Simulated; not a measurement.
# Mo5Ru: a trial structure relaxed

The task: take a trial cell of Mo5Ru to zero force and stress.

Computed with an electronic-structure code (DFT PBE, scalar-relativistic, plane waves, PAW, unless a step's input says otherwise).

### 1 Starting point

It takes space group P-6m2 (No. 187, hexagonal). The conventional cell has a = 2.934 Å, b = 2.934 Å, c = 13.856 Å, α = 90.00°, β = 90.00°, γ = 120.00°. Mo (site symmetry 3m) is surrounded by 12 Mo at 2.86 to 2.93 Å. Around Mo (site symmetry -6m2) lie 12 Mo at 2.86 to 2.93 Å. Mo (site symmetry 3m) is surrounded by 9 Mo at 2.86 to 2.93 Å and 3 Ru at 2.86 Å. Ru (site symmetry -6m2) has 6 Mo at 2.86 Å and 6 Ru at 2.93 Å as nearest neighbours.

Coordinates:

```cif
data_structure
_symmetry_space_group_name_H-M 'P 1'
_symmetry_Int_Tables_number 1
_cell_length_a 2.9344
_cell_length_b 2.9344
_cell_length_c 13.8559
_cell_angle_alpha 90.000
_cell_angle_beta 90.000
_cell_angle_gamma 120.000
_cell_volume 103.32
loop_
_atom_site_label
_atom_site_type_symbol
_atom_site_fract_x
_atom_site_fract_y
_atom_site_fract_z
_atom_site_occupancy
Mo1 Mo 0.33333 0.66667 0.83333 1
Mo2 Mo 0.33333 0.66667 0.16667 1
Mo3 Mo 0.66667 0.33333 0.00000 1
Mo4 Mo 0.66667 0.33333 0.33333 1
Mo5 Mo 0.66667 0.33333 0.66667 1
Ru1 Ru 0.33333 0.66667 0.50000 1
```

The start is an ordering of an alloy on its end members' structure types: elements ordered on the sites of the Y type, Ru/Mo on Y (P-6m2, No. 187).

### 2 Probe: one point on a coarse mesh

File input.yaml:

```yaml
crystal:
  lattice:
    - [2.93435512, 0.0, 0.0]
    - [-1.46717756, 2.54122607, 0.0]
    - [0.0, 0.0, 13.85588023]
  atoms:
    - { symbol: Mo, position: [0.33333333, 0.66666667, 0.83333333] }
    - { symbol: Mo, position: [0.33333333, 0.66666667, 0.16666667] }
    - { symbol: Mo, position: [0.66666667, 0.33333333, 0.0] }
    - { symbol: Mo, position: [0.66666667, 0.33333333, 0.33333333] }
    - { symbol: Mo, position: [0.66666667, 0.33333333, 0.66666667] }
    - { symbol: Ru, position: [0.33333333, 0.66666667, 0.5] }
basis:
  ecutwfc: 420
kpoints:
  mp_grid: { grid: [6, 6, 2] }
hamiltonian:
  xc: pbe
scf:
  occupations: { method: gaussian, width: 0.1 }
  lower_state_search: "off"
output:
  forces: true
  stress: true
  eigenvalues: true
```

On the command line:

```bash
$ dft run input.yaml --threads 1 --pin off --max-ram 2560MiB --backend cpu --events-out ev --progress --plain --runs-dir out
```

The program printed (excerpt; [...] marks lines left out):

```text
[...]
SCF converged after 7 iterations
Free energy (F): -30655.920119 eV
[...]
E sigma→0 (E₀):  -30655.900751 eV
Entropy (-TS):   -0.038737 eV (-6.456 meV/atom)
Fermi energy:    18.288160 eV
[...]
--- Forces (eV/Å), atoms counted from 1 ---
  atom   1  Mo     0.00000000    -0.00000000     0.24547325
  atom   2  Mo     0.00000000    -0.00000000    -0.24547325
  atom   3  Mo     0.00000000     0.00000000     0.00000000
  atom   4  Mo     0.00000000     0.00000000     0.96530819
  atom   5  Mo     0.00000000     0.00000000    -0.96530819
  atom   6  Ru     0.00000000    -0.00000000     0.00000000
[...]
--- Stress (GPa, compression-positive) ---
      -20.203900      -0.000000       0.000000
        0.000000     -20.203900       0.000000
        0.000000       0.000000     -18.363606
  P = ⅓ Tr σ = -19.5905 GPa (-195.905 kbar)
--- Band table (eV; the first three rows and the last of 14) ---
[...]
```

Wall time 7.8 s (1 thread of AMD EPYC (Zen 3), shared host); peak memory 0.37 GiB.

The probe gives pressure -19.6 GPa, largest force 0.97 eV/Å, gap on this mesh none (metal). A guess like this is first relaxed loosely on the coarse mesh.

### 3 Coarse relaxation

Changes to input.yaml since step 2:

```diff
@@ -25 +25,6 @@
   eigenvalues: true
+relax:
+  adjacent_minimum: "off"
+  f_tol: 0.04
+  max_steps: 70
+  cell: { stress_tol: 0.4 }
```

On the command line:

```bash
$ dft run input.yaml --threads 1 --pin off --max-ram 2560MiB --backend cpu --events-out ev --progress --plain --runs-dir out
```

The program printed:

```text
Warning: RAYON_NUM_THREADS=1 ignored (pool sized by the plan → 1); use --threads N
Engine: dft, x86_64-unknown-linux-gnu
Pseudopotentials: kind: paw
Pseudopotential: Mo, paw, valence charge 14, recommended cutoff 420 eV (normal), Mo.paw
Pseudopotential: Ru, paw, valence charge 16, recommended cutoff 420 eV (normal), Ru.paw
Functional definition: PBE
  parameter kappa = 0.804
  parameter beta = 0.06672455060314922
  exchange = pbe_x(kappa = kappa, mu = beta*pi^2/3)
  correlation = pbe_c(beta = beta)
Crystal: 6 atoms, lattice volume = 103.321 Å³
Basis set: ecut = 420 eV, 2015 PW (Γ), exchange–correlation on 40×40×192 points (8 copies of the dense FFT grid, shifted against one another)
Bands: 52, of which v1, the nominal top of the filled ones, is band 43 counted from 1 (42 counted from 0)
Symmetry: 12 space group operations
Space group: P-6m2 (ITA 187), of the structure as read, at distance tolerance 4.7e-5 Å
k-points: 14 of 72 (time reversal used)
Non-local potential: Mo, projectors of the file, l = 0: 3, l = 1: 2, l = 2: 2, l = 3: 1
Non-local potential: Ru, projectors of the file, l = 0: 3, l = 1: 2, l = 2: 2, l = 3: 1
PAW form: soft (Blöchl's): semilocal exchange-correlation on the pseudo side does not see the compensation charge
PAW one-centre angular grid: Mo, 590 points (default); XC on 64 Gauss nodes
PAW one-centre angular grid: Ru, 590 points (default); XC on 64 Gauss nodes
Initial density: superposition of atomic densities (neutral atoms: chi_scale 0, normalization atom), corrected by the library's trained network
Initial wavefunctions: pseudopotential atomic-orbital guess
Functional: x = pbe(κ = 0.804, μ = 0.2195149727645171), c = pbe(β = 0.06672455060314922)
SCF iter   1: F=—  HF=-30655.958822 eV  |F-HF|=—  |Δ(HF+E_count)|=         —  Δρ=1.34e-2  dr2=2.26e0  ethr=1.77e-3  ⟨swp⟩=4.5  Hψ=2228  notcnv=0
preconditioner: auto → Kerker (q_TF=auto, 2.646 Å⁻¹)  [metal: Δε(μ)=0.038 eV  Ē_g=3.566 eV  σ=0.100 eV  W_gap=0.21  n_scr=40 (ndim 8)  ℏωp=22.5 eV  f_vac=0.000  D(μ)=8.48/eV (n_scr^D=94)]
SCF iter   2: F=—  HF=-30655.929943 eV  |F-HF|=—  |Δ(HF+E_count)|=   2.89e-2  Δρ=6.60e-3  dr2=5.54e-1  ethr=1.77e-3  ⟨swp⟩=1.1  Hψ=841  notcnv=0  defer=1
SCF iter   3: F=—  HF=-30655.920089 eV  |F-HF|=—  |Δ(HF+E_count)|=   9.85e-3  Δρ=9.67e-4  dr2=1.94e-3  ethr=6.44e-4  ⟨swp⟩=1.0  Hψ=701  notcnv=0  defer=1
SCF iter   4: F=—  HF=-30655.920058 eV  |F-HF|=—  |Δ(HF+E_count)|=   3.08e-5  Δρ=2.01e-4  dr2=8.44e-5  ethr=2.25e-6  ⟨swp⟩=2.1  Hψ=797  notcnv=0  defer=1
SCF iter   5: F=—  HF=-30655.920120 eV  |F-HF|=—  |Δ(HF+E_count)|=   6.14e-5  Δρ=5.93e-5  dr2=7.89e-6  ethr=9.81e-8  ⟨swp⟩=2.1  Hψ=987  notcnv=0  defer=4
SCF iter   6: F=—  HF=-30655.920119 eV  |F-HF|=—  |Δ(HF+E_count)|=   2.78e-7  Δρ=1.79e-5  dr2=7.44e-7  ethr=9.18e-9  ⟨swp⟩=1.9  Hψ=947  notcnv=0  defer=4
SCF iter   7: F=-30655.920119 eV  HF=-30655.920119 eV  |F-HF|=5.38e-9  |Δ(HF+E_count)|=   2.47e-8  Δρ=3.04e-6  dr2=1.16e-8  ethr=1.16e-10  ⟨swp⟩=7.3  Hψ=2691  notcnv=0
SCF 1 converged in 7 iterations: F = -30655.920119 eV  dr2 = 1.16e-8
relax step   1: F+E_penalty+E_count = -30655.92011926 eV  Δ(F+E_penalty+E_count) = +0.000e0 eV  max|allowed force component| = 9.653e-1 eV/Å  Δτ_max = 0.0000 Å  P = -19.590 GPa  Ω = 103.321 Å³  (7 SCF iters, dr2 threshold 1.00e-7 eV, accepted)
Crystal: 6 atoms, lattice volume = 89.638 Å³
Basis set: ecut = 420 eV, 1785 PW (Γ), exchange–correlation on 40×40×192 points (8 copies of the dense FFT grid, shifted against one another)
Initial density: handed on by an earlier stage of this run
Initial wavefunctions: those handed on with the density
SCF iter   1: F=—  HF=-30656.602269 eV  |F-HF|=—  |Δ(HF+E_count)|=         —  Δρ=1.87e-2  dr2=3.49e0  ethr=3.10e-3  ⟨swp⟩=8.3  Hψ=3003  notcnv=0
preconditioner: auto → Kerker (q_TF=auto, 2.710 Å⁻¹)  [metal: Δε(μ)=0.023 eV  Ē_g=4.300 eV  σ=0.100 eV  W_gap=0.13  n_scr=28 (ndim 8)  ℏωp=24.2 eV  f_vac=0.000  D(μ)=7.60/eV (n_scr^D=94)]
SCF iter   2: F=—  HF=-30656.556134 eV  |F-HF|=—  |Δ(HF+E_count)|=   4.61e-2  Δρ=9.23e-3  dr2=9.47e-1  ethr=3.10e-3  ⟨swp⟩=1.0  Hψ=840  notcnv=0
SCF iter   3: F=—  HF=-30656.541265 eV  |F-HF|=—  |Δ(HF+E_count)|=   1.49e-2  Δρ=1.15e-3  dr2=3.99e-3  ethr=1.10e-3  ⟨swp⟩=1.1  Hψ=698  notcnv=0  defer=1
SCF iter   4: F=—  HF=-30656.541098 eV  |F-HF|=—  |Δ(HF+E_count)|=   1.67e-4  Δρ=2.51e-4  dr2=2.40e-4  ethr=4.63e-6  ⟨swp⟩=1.7  Hψ=734  notcnv=0  defer=1
SCF iter   5: F=—  HF=-30656.541104 eV  |F-HF|=—  |Δ(HF+E_count)|=   5.98e-6  Δρ=6.71e-5  dr2=6.83e-6  ethr=2.80e-7  ⟨swp⟩=2.0  Hψ=1022  notcnv=0  defer=7
SCF iter   6: F=-30656.541103 eV  HF=-30656.541103 eV  |F-HF|=7.74e-8  |Δ(HF+E_count)|=   5.38e-7  Δρ=1.58e-5  dr2=1.99e-7  ethr=6.98e-10  ⟨swp⟩=12.6  Hψ=3323  notcnv=0
the search or the solves at the SCF's close seem to have found levels that the self-consistency loop had missed (the run counts 2). By its estimate they hold under 1e-12 electrons; where the run keeps them, the occupations were computed again with them
SCF 2 converged in 6 iterations: F = -30656.541103 eV  dr2 = 1.99e-7
relax step   2: F+E_penalty+E_count = -30656.54110313 eV  Δ(F+E_penalty+E_count) = -6.210e-1 eV  max|allowed force component| = 2.969e-1 eV/Å  Δτ_max = 0.0803 Å  P = +11.973 GPa  Ω = 89.638 Å³  energy of the carried Pulay correction = +3.498e-3 eV  (6 SCF iters, dr2 threshold 6.00e-7 eV, accepted)
Crystal: 6 atoms, lattice volume = 94.195 Å³
Basis set: ecut = 420 eV, 1857 PW (Γ), exchange–correlation on 40×40×192 points (8 copies of the dense FFT grid, shifted against one another)
SCF iter   1: F=—  HF=-30656.733473 eV  |F-HF|=—  |Δ(HF+E_count)|=         —  Δρ=1.34e-2  dr2=2.86e0  ethr=3.10e-3  ⟨swp⟩=8.4  Hψ=2265  notcnv=0
preconditioner: auto → Kerker (q_TF=auto, 2.687 Å⁻¹)  [metal: Δε(μ)=0.041 eV  Ē_g=4.058 eV  σ=0.100 eV  W_gap=0.23  n_scr=28 (ndim 8)  ℏωp=23.6 eV  f_vac=0.000  D(μ)=9.26/eV (n_scr^D=108)]
SCF iter   2: F=—  HF=-30656.708320 eV  |F-HF|=—  |Δ(HF+E_count)|=   2.52e-2  Δρ=6.19e-3  dr2=7.11e-1  ethr=3.10e-3  ⟨swp⟩=1.0  Hψ=840  notcnv=0
SCF iter   3: F=—  HF=-30656.699589 eV  |F-HF|=—  |Δ(HF+E_count)|=   8.73e-3  Δρ=9.14e-4  dr2=7.11e-3  ethr=8.27e-4  ⟨swp⟩=1.0  Hψ=701  notcnv=0  defer=1
SCF iter   4: F=—  HF=-30656.699444 eV  |F-HF|=—  |Δ(HF+E_count)|=   1.45e-4  Δρ=2.41e-4  dr2=2.54e-4  ethr=8.27e-6  ⟨swp⟩=2.0  Hψ=933  notcnv=0  defer=1
SCF iter   5: F=—  HF=-30656.699466 eV  |F-HF|=—  |Δ(HF+E_count)|=   2.24e-5  Δρ=6.58e-5  dr2=4.64e-6  ethr=2.95e-7  ⟨swp⟩=1.3  Hψ=723  notcnv=0  defer=2
SCF iter   6: F=-30656.699466 eV  HF=-30656.699466 eV  |F-HF|=1.29e-7  |Δ(HF+E_count)|=   6.75e-7  Δρ=1.52e-5  dr2=2.47e-7  ethr=6.98e-10  ⟨swp⟩=10.8  Hψ=3379  notcnv=0
SCF 3 converged in 6 iterations: F = -30656.699466 eV  dr2 = 2.47e-7
relax step   3: F+E_penalty+E_count = -30656.69946561 eV  Δ(F+E_penalty+E_count) = -1.584e-1 eV  max|allowed force component| = 2.171e-1 eV/Å  Δτ_max = 0.0200 Å  P = -1.462 GPa  Ω = 94.195 Å³  energy of the carried Pulay correction = +2.279e-3 eV  (6 SCF iters, dr2 threshold 6.00e-7 eV, accepted)
[... 10 lines left out ...]
relax step   4: F+E_penalty+E_count = -30656.72070575 eV  Δ(F+E_penalty+E_count) = -2.124e-2 eV  max|allowed force component| = 9.582e-2 eV/Å  Δτ_max = 0.0186 Å  P = -0.267 GPa  Ω = 93.790 Å³  energy of the carried Pulay correction = +2.385e-3 eV  (6 SCF iters, dr2 threshold 6.00e-7 eV, accepted)
[... 11 lines left out ...]
relax step   5: F+E_penalty+E_count = -30656.73422866 eV  Δ(F+E_penalty+E_count) = -1.352e-2 eV  max|allowed force component| = 9.996e-1 eV/Å  Δτ_max = 0.1140 Å  P = +6.961 GPa  Ω = 92.093 Å³  energy of the carried Pulay correction = +2.834e-3 eV  (7 SCF iters, dr2 threshold 6.00e-7 eV, accepted)
[... 11 lines left out ...]
relax step   6: F+E_penalty+E_count = -30656.79447462 eV  Δ(F+E_penalty+E_count) = -6.025e-2 eV  max|allowed force component| = 1.143e-1 eV/Å  Δτ_max = 0.0808 Å  P = +0.931 GPa  Ω = 93.536 Å³  energy of the carried Pulay correction = +2.452e-3 eV  (7 SCF iters, dr2 threshold 6.00e-7 eV, accepted)
[... 11 lines left out ...]
relax step   7: F+E_penalty+E_count = -30656.83830071 eV  Δ(F+E_penalty+E_count) = -4.383e-2 eV  max|allowed force component| = 1.472e-1 eV/Å  Δτ_max = 0.0209 Å  P = +1.448 GPa  Ω = 93.533 Å³  energy of the carried Pulay correction = +2.453e-3 eV  (6 SCF iters, dr2 threshold 6.00e-7 eV, accepted)
[... 12 lines left out ...]
relax step   8: F+E_penalty+E_count = -30656.84346000 eV  Δ(F+E_penalty+E_count) = -5.159e-3 eV  max|allowed force component| = 8.194e-2 eV/Å  Δτ_max = 0.0048 Å  P = +0.734 GPa  Ω = 93.843 Å³  energy of the carried Pulay correction = +2.371e-3 eV  (6 SCF iters, dr2 threshold 6.00e-7 eV, accepted)
[... 12 lines left out ...]
relax step   9: F+E_penalty+E_count = -30656.84451172 eV  Δ(F+E_penalty+E_count) = -1.052e-3 eV  max|allowed force component| = 3.642e-2 eV/Å  Δτ_max = 0.0082 Å  P = -0.106 GPa  Ω = 94.137 Å³  energy of the carried Pulay correction = +2.294e-3 eV  (6 SCF iters, dr2 threshold 6.00e-7 eV, accepted)
Initial wavefunctions: pseudopotential atomic-orbital guess (no wavefunctions were taken with the density)
iter 1 solved again at ethr=8.25e-8 eV; its pass at ethr=3.10e-3 eV (dr2=7.10e-5 eV) is discarded
SCF iter   1: F=—  HF=-30656.841912 eV  |F-HF|=—  |Δ(HF+E_count)|=         —  Δρ=2.66e-4  dr2=8.76e-6  ethr=8.25e-8  ⟨swp⟩=3.0  Hψ=4315  notcnv=0
preconditioner: auto → Kerker (q_TF=auto, 2.687 Å⁻¹)  [metal: Δε(μ)=0.096 eV  Ē_g=4.076 eV  σ=0.100 eV  W_gap=0.43  n_scr=30 (ndim 8)  ℏωp=23.6 eV  f_vac=0.000  D(μ)=6.54/eV (n_scr^D=82)]
SCF iter   2: F=—  HF=-30656.841936 eV  |F-HF|=—  |Δ(HF+E_count)|=   2.40e-5  Δρ=1.38e-4  dr2=2.24e-6  ethr=1.02e-8  ⟨swp⟩=1.0  Hψ=728  notcnv=0
SCF iter   3: F=—  HF=-30656.841946 eV  |F-HF|=—  |Δ(HF+E_count)|=   1.03e-5  Δρ=8.70e-6  dr2=1.85e-8  ethr=2.60e-9  ⟨swp⟩=2.0  Hψ=1311  notcnv=0
iter 4 did not close the SCF: its close was put off for the readings that it lacked (scf_convergence_deferred on its scf_iter line)
SCF iter   4: F=-30656.841946 eV  HF=-30656.841946 eV  |F-HF|=2.55e-11  |Δ(HF+E_count)|=   1.29e-8  Δρ=1.25e-6  dr2=6.06e-10  ethr=2.15e-11  ⟨swp⟩=2.0  Hψ=1328  notcnv=0
iter 5 did not close the SCF: its close was put off for the readings that it lacked (scf_convergence_deferred on its scf_iter line)
SCF iter   5: F=-30656.841946 eV  HF=-30656.841946 eV  |F-HF|=7.28e-12  |Δ(HF+E_count)|=  1.42e-10  Δρ=2.57e-7  dr2=2.96e-11  ethr=1.00e-12  ⟨swp⟩=2.6  Hψ=1294  notcnv=0
SCF iter   6: F=-30656.841946 eV  HF=-30656.841946 eV  |F-HF|=3.64e-12  |Δ(HF+E_count)|=    0.00e0  Δρ=2.83e-8  dr2=5.97e-13  ethr=1.00e-12  ⟨swp⟩=1.1  Hψ=1513  notcnv=0
SCF 10 converged in 6 iterations: F = -30656.841946 eV  dr2 = 5.97e-13
relax step  10: F+E_penalty+E_count = -30656.84194625 eV  Δ(F+E_penalty+E_count) = +2.565e-3 eV  max|allowed force component| = 3.638e-2 eV/Å  Δτ_max = 0.0000 Å  P = -0.099 GPa  Ω = 94.137 Å³  stress off target by 1.25e-1 GPa  SCF on the basis re-selected at this cell (its energy is not comparable with the rows above)  (6 SCF iters)
basis re-selected at this cell: Δ(F+E_penalty+E_count) = +2.565e-3 eV, ΔP = +0.007 GPa vs the last step (what re-selecting the basis moved, of the pressure what is left beyond the Pulay correction that the steps carried, after the strain that the cell walked since its last selection, with what the two solves' SCF thresholds leave and, on support functions, any second-order correction that the steps lacked; it is no measure of the basis error at this ecutwfc). This SCF's stress stands 1.25e-1 GPa from its target on what of the cell is left free (relax.cell.stress_tol is 4.00e-1 GPa) and its largest allowed force component is 3.64e-2 eV/Å (relax.f_tol is 4.00e-2 eV/Å): within both
SCF converged after 6 iterations
Free energy (F): -30656.841946 eV
Harris-Foulkes:  -30656.841946 eV  (|F-HF|=3.64e-12)
Internal energy: -30656.809241 eV  (E = F + TS)
E sigma→0 (E₀):  -30656.825594 eV
Entropy (-TS):   -0.032705 eV (-5.451 meV/atom)
Fermi energy:    20.537540 eV
--- Per-component energies (eV) ---
  E_band       = -380.207752
  E_kinetic    = 2718.251416
  E_local      = -5804.653095  (includes V_loc(G=0)·N_el)
  E_nonlocal   = 1058.397344
  E_hartree    = 1986.263740
  E_xc         = -1106.866906
  E_vxc        = -1382.768670  (∫ρ·V_xc dr)
  E_paw        = -19467.397048  (= ΣΔE_a)
  E_vpaw       = -941.962259  (= ΣTr[D̂ρ^β])
  E_aug_tail   = 0.000030  (compensation charges beyond the density's cutoff)
  E_ewald      = -10040.804723
  E_smearing   = -0.032705  (= −TS)
  E_closure    = -0.000000  (closes the sum)
  Σ components = -30656.841946   (vs F -30656.841946, Δ=0.00e0)
--- Forces (eV/Å), atoms counted from 1 ---
  atom   1  Mo    -0.00000000     0.00000000     0.01163907
  atom   2  Mo    -0.00000000     0.00000000    -0.01163907
  atom   3  Mo     0.00000000    -0.00000000     0.00000000
  atom   4  Mo    -0.00000000    -0.00000000     0.03637699
  atom   5  Mo    -0.00000000    -0.00000000    -0.03637699
  atom   6  Ru     0.00000000    -0.00000000     0.00000000
  max |Σ_I F_I| component: 1.39e-17 eV/Å
--- Stress (GPa, compression-positive) ---
       -0.124529       0.000000       0.000000
        0.000000      -0.124529       0.000000
        0.000000       0.000000      -0.048833
  P = ⅓ Tr σ = -0.0993 GPa (-0.993 kbar)
--- Band table (eV; the first three rows and the last of 14) ---
  k-point 0: bands = ["-52.0183", "-40.3642", "-40.3164", "-40.2863", "-40.2385", "-40.2233", "-22.0158", "-21.6960", "-21.6960", "-14.8121", "-14.6305", "-14.3616", "-14.1167", "-13.9259", "-13.7400", "-13.7400", "-13.6980", "-13.6980", "-13.6825", "-13.6825", "-13.6458", "-13.6458", "-13.6375", "-13.6375", "13.5537", "14.4631", "14.6315", "15.3975", "15.7803", "15.8008", "18.5351", "18.5351", "18.5433", "18.6100", "18.9068", "19.3369", "19.3459", "19.3459", "19.6456", "19.8175", "19.8175", "19.9480", "19.9480", "19.9787", "19.9787", "20.2819", "20.2819", "20.9486", "20.9486", "21.5166", "22.2775", "22.2775"]
  k-point 1: bands = ["-52.0183", "-40.3643", "-40.3158", "-40.2872", "-40.2376", "-40.2239", "-22.0158", "-21.6960", "-21.6960", "-14.8178", "-14.6121", "-14.3869", "-14.0966", "-13.9334", "-13.7400", "-13.7400", "-13.6977", "-13.6977", "-13.6829", "-13.6829", "-13.6454", "-13.6454", "-13.6377", "-13.6377", "13.7103", "13.9603", "15.2159", "15.3674", "15.5638", "15.8308", "18.5353", "18.5353", "18.5492", "18.7031", "18.7965", "18.8538", "19.3511", "19.3511", "19.8207", "19.8207", "19.8457", "19.8457", "20.1411", "20.1411", "20.2056", "20.2056", "20.5042", "20.9758", "20.9758", "21.1032", "22.1444", "22.1444"]
  k-point 2: bands = ["-51.9978", "-40.3088", "-40.2634", "-40.2377", "-40.1941", "-40.1819", "-21.9917", "-21.8522", "-21.7329", "-14.7198", "-14.5662", "-14.3512", "-14.1570", "-14.0488", "-14.0139", "-13.9687", "-13.9592", "-13.9348", "-13.8923", "-13.8228", "-13.7777", "-13.7558", "-13.7120", "-13.6994", "14.5054", "15.2951", "15.4615", "16.1507", "16.6763", "16.6944", "17.7952", "18.0447", "18.2716", "18.5477", "18.6066", "18.8611", "18.9618", "19.1955", "19.2318", "19.4485", "19.5941", "19.7036", "19.8952", "20.1551", "20.6880", "20.7441", "20.7796", "20.8172", "21.0427", "21.1736", "21.9822", "21.9886"]
  k-point 13: bands = ["-51.9252", "-40.0991", "-40.0634", "-40.0634", "-40.0467", "-40.0465", "-22.1284", "-22.1201", "-21.9072", "-14.6653", "-14.6608", "-14.6442", "-14.5953", "-14.5788", "-14.5788", "-14.5456", "-14.5387", "-14.4640", "-14.4310", "-14.1586", "-14.1123", "-14.1110", "-14.0532", "-14.0487", "16.2940", "16.9089", "16.9579", "17.0958", "17.3330", "17.4744", "17.6995", "17.8246", "17.8434", "17.9625", "18.1864", "18.4427", "18.8291", "18.9907", "19.1638", "19.1807", "19.3033", "19.3338", "20.4679", "20.6649", "20.7849", "20.8148", "22.3973", "22.5094", "22.5470", "23.2297", "23.2839", "23.2889"]
--- Relaxed structure (9 steps of the walk, 9 accepted, 1 SCFs on fresh bases) ---
  F+E_penalty+E_count = -30656.84194625 eV   max|allowed force component| = 3.638e-2 eV/Å   (the final SCF, on the basis selected at the relaxed cell)
  cell:  # Å, volume = 94.1374 Å³
    - [2.7623078377951202, 0.0, 0.0]
    - [-1.3811539188975601, 2.3922287606034387, 0.0]
    - [0.0, 0.0, 14.245821616255059]
  atoms:
    - { symbol: Mo, position: [0.3333333333333333, 0.6666666666666665, 0.8276835167211265] }
    - { symbol: Mo, position: [0.3333333333333333, 0.6666666666666665, 0.1723164832788735] }
    - { symbol: Mo, position: [0.6666666666666666, 0.33333333333333326, 2.0866272985203756e-19] }
    - { symbol: Mo, position: [0.6666666666666666, 0.33333333333333326, 0.34419389525376826] }
    - { symbol: Mo, position: [0.6666666666666666, 0.33333333333333326, 0.6558061047462317] }
    - { symbol: Ru, position: [0.3333333333333333, 0.6666666666666665, 0.49999999999999994] }
```

Run time: 1.9 min. Hardware: 1 thread of AMD EPYC (Zen 3), shared host; peak memory 0.4 GiB.

Relaxation path:

| step | energy from step 1 (eV/cell) | largest force component (eV/Å) | pressure (GPa) | volume (Å³) |
| --- | --- | --- | --- | --- |
| 1 | 0.0000 | 0.9653 | -19.59 | 103.32 |
| 2 | -0.6210 | 0.2969 | 11.97 | 89.64 |
| 3 | -0.7793 | 0.2171 | -1.46 | 94.19 |
| 4 | -0.8006 | 0.0958 | -0.27 | 93.79 |
| 5 | -0.8141 | 0.9996 | 6.96 | 92.09 |
| 6 | -0.8744 | 0.1143 | 0.93 | 93.54 |
| 7 | -0.9182 | 0.1472 | 1.45 | 93.53 |
| 8 | -0.9233 | 0.0819 | 0.73 | 93.84 |
| 9 | -0.9244 | 0.0364 | -0.11 | 94.14 |
| 10 | -0.9218 | 0.0364 | -0.10 | 94.14 |

Step 1 is the start. Step 10 repeats the geometry before it on a plane-wave basis chosen anew for that cell, so its energy need not be comparable with the rows above.

|  | before | after | change |
| --- | --- | --- | --- |
| a (Å) | 2.934 | 2.762 | -5.9 % |
| b (Å) | 2.934 | 2.762 | -5.9 % |
| c (Å) | 13.856 | 14.246 | +2.8 % |
| volume (Å³/atom) | 17.22 | 15.69 | -8.9 % |
| shortest distance (Å) | 2.864 | 2.733 | -4.6 % |
| space group (0.01 Å) | P-6m2 | P-6m2 | same |

Forces and stress were held to the start's 12 operations: a distortion of lower symmetry was not tested.

(Part 1 of 2 ends here.)
